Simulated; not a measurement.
This script for a ladder of methods at one geometry of GeH4INO, SMILES [NH2][GeH]([OH])[I] with the DFT code, driven from Python holds a mistake.

`geh4ino.xyz`
```text
8

N    -0.44250    1.20390    0.44420
Ge    0.53180   -0.15030   -0.25580
O     0.84600   -1.32930    1.02810
I    -0.66320   -1.27870   -2.13310
H    -1.39630    0.82470    0.72080
H    -0.70680    1.90030   -0.36900
H     1.89690    0.41870   -0.80170
H     0.02620   -1.64650    1.31060
```

`methods_geh4ino.py`
```python
"""GeH4INO at several levels of theory."""

from pathlib import Path

import dft as az
import numpy as np

geh4ino = az.Crystal.molecule_from_extxyz("geh4ino.xyz")

setup = geh4ino.calculation()

print("functional    E (Ha)        dipole (D)   HOMO (eV)  LUMO (eV)")
for name in ["hf", "pbe0", "r2scan", "blyp"]:
    r = setup.functional(name).forces().orbitals().run(runs_dir="runs").report
    lines = Path(r["orbitals_path"]).read_text().splitlines()
    field_of = lambda key: [line.split("=")[1].strip() for line in lines if line.startswith(key)]
    orbitals = [(27.211386 * float(e), s, float(n)) for e, s, n in zip(field_of("Ene="), field_of("Spin="), field_of("Occup="))]
    homo = max(e for e, _, n in orbitals if n > 0.5)
    lumo = min(e for e, _, n in orbitals if n < 0.5)
    dipole = 4.803205 * np.linalg.norm(r["charge_distribution"]["dipole_moment_e_ang"])
    print(f"{name:10s} {r['free_energy_ev'] / 27.211386246:14.6f} {dipole:9.3f} {homo:11.3f} {lumo:10.3f}")
```

Output of `python methods_geh4ino.py`:
```text
functional    E (Ha)        dipole (D)   HOMO (eV)  LUMO (eV)
Traceback (most recent call last):
  File "methods_geh4ino.py", line 14, in <module>
    r = setup.functional(name).forces().orbitals().run(runs_dir="runs").report
        ~~~~~~~~~~~~~~~~~~~~~~~~~~~~~~~~~~~~~~~~~~~~~~^^^^^^^^^^^^^^^^^
  ...
dft.RefusalError: crystal.periodic: [false, false, false] — plane waves serve no molecule in free space; run it in a periodic box (the manual's SCF settings, § Molecules in a box). Leave crystal.periodic out and type crystal.lattice, kpoints, scf.occupations.method, an open shell's moments and, for an ion, output.charged_corrections. Or set basis.gaussian
```
(Library frames cut from the traceback.)

What is wrong, and how is it mended?

The fault: no basis is stated. The correction:

The script, `methods_geh4ino.py`:
```python
"""GeH4INO at several levels of theory."""

from pathlib import Path

import dft as az
import numpy as np

geh4ino = az.Crystal.molecule_from_extxyz("geh4ino.xyz")

setup = geh4ino.calculation().basis(gaussian="def2-SVP")

print("functional    E (Ha)        dipole (D)   HOMO (eV)  LUMO (eV)")
for name in ["hf", "pbe0", "r2scan", "blyp"]:
    r = setup.functional(name).forces().orbitals().run(runs_dir="runs").report
    lines = Path(r["orbitals_path"]).read_text().splitlines()
    field_of = lambda key: [line.split("=")[1].strip() for line in lines if line.startswith(key)]
    orbitals = [(27.211386 * float(e), s, float(n)) for e, s, n in zip(field_of("Ene="), field_of("Spin="), field_of("Occup="))]
    homo = max(e for e, _, n in orbitals if n > 0.5)
    lumo = min(e for e, _, n in orbitals if n < 0.5)
    dipole = 4.803205 * np.linalg.norm(r["charge_distribution"]["dipole_moment_e_ang"])
    print(f"{name:10s} {r['free_energy_ev'] / 27.211386246:14.6f} {dipole:9.3f} {homo:11.3f} {lumo:10.3f}")
```

After the fix:

```console
$ python methods_geh4ino.py
functional    E (Ha)        dipole (D)   HOMO (eV)  LUMO (eV)
hf           -2503.357730     2.223     -10.271      3.175
pbe0         -2506.396527     2.125      -7.502     -0.455
r2scan       -2506.831712     2.127      -6.576     -1.149
blyp         -2506.743154     2.053      -5.989     -1.233
```

Total energies depend on the basis set; only differences at equal settings carry meaning. The geometry is a force-field or estimated start, not a minimum of this method, and the basis set is short of its limit. A lower total doesn't mark the better method: functionals have no common bound, and MP2 and coupled cluster aren't variational. def2 sets replace the cores of elements past krypton by effective core potentials. Levels such as HOMO and LUMO are orbital energies: with these approximate functionals they aren't the ionisation energy and electron affinity, and their gap isn't the fundamental gap. Hardware and time: 23 s on 1 thread of Arm Neoverse V1, with other jobs on the host, peak memory 0.32 GiB.

(Lines on the test bed's own set-up are left out of the output.)
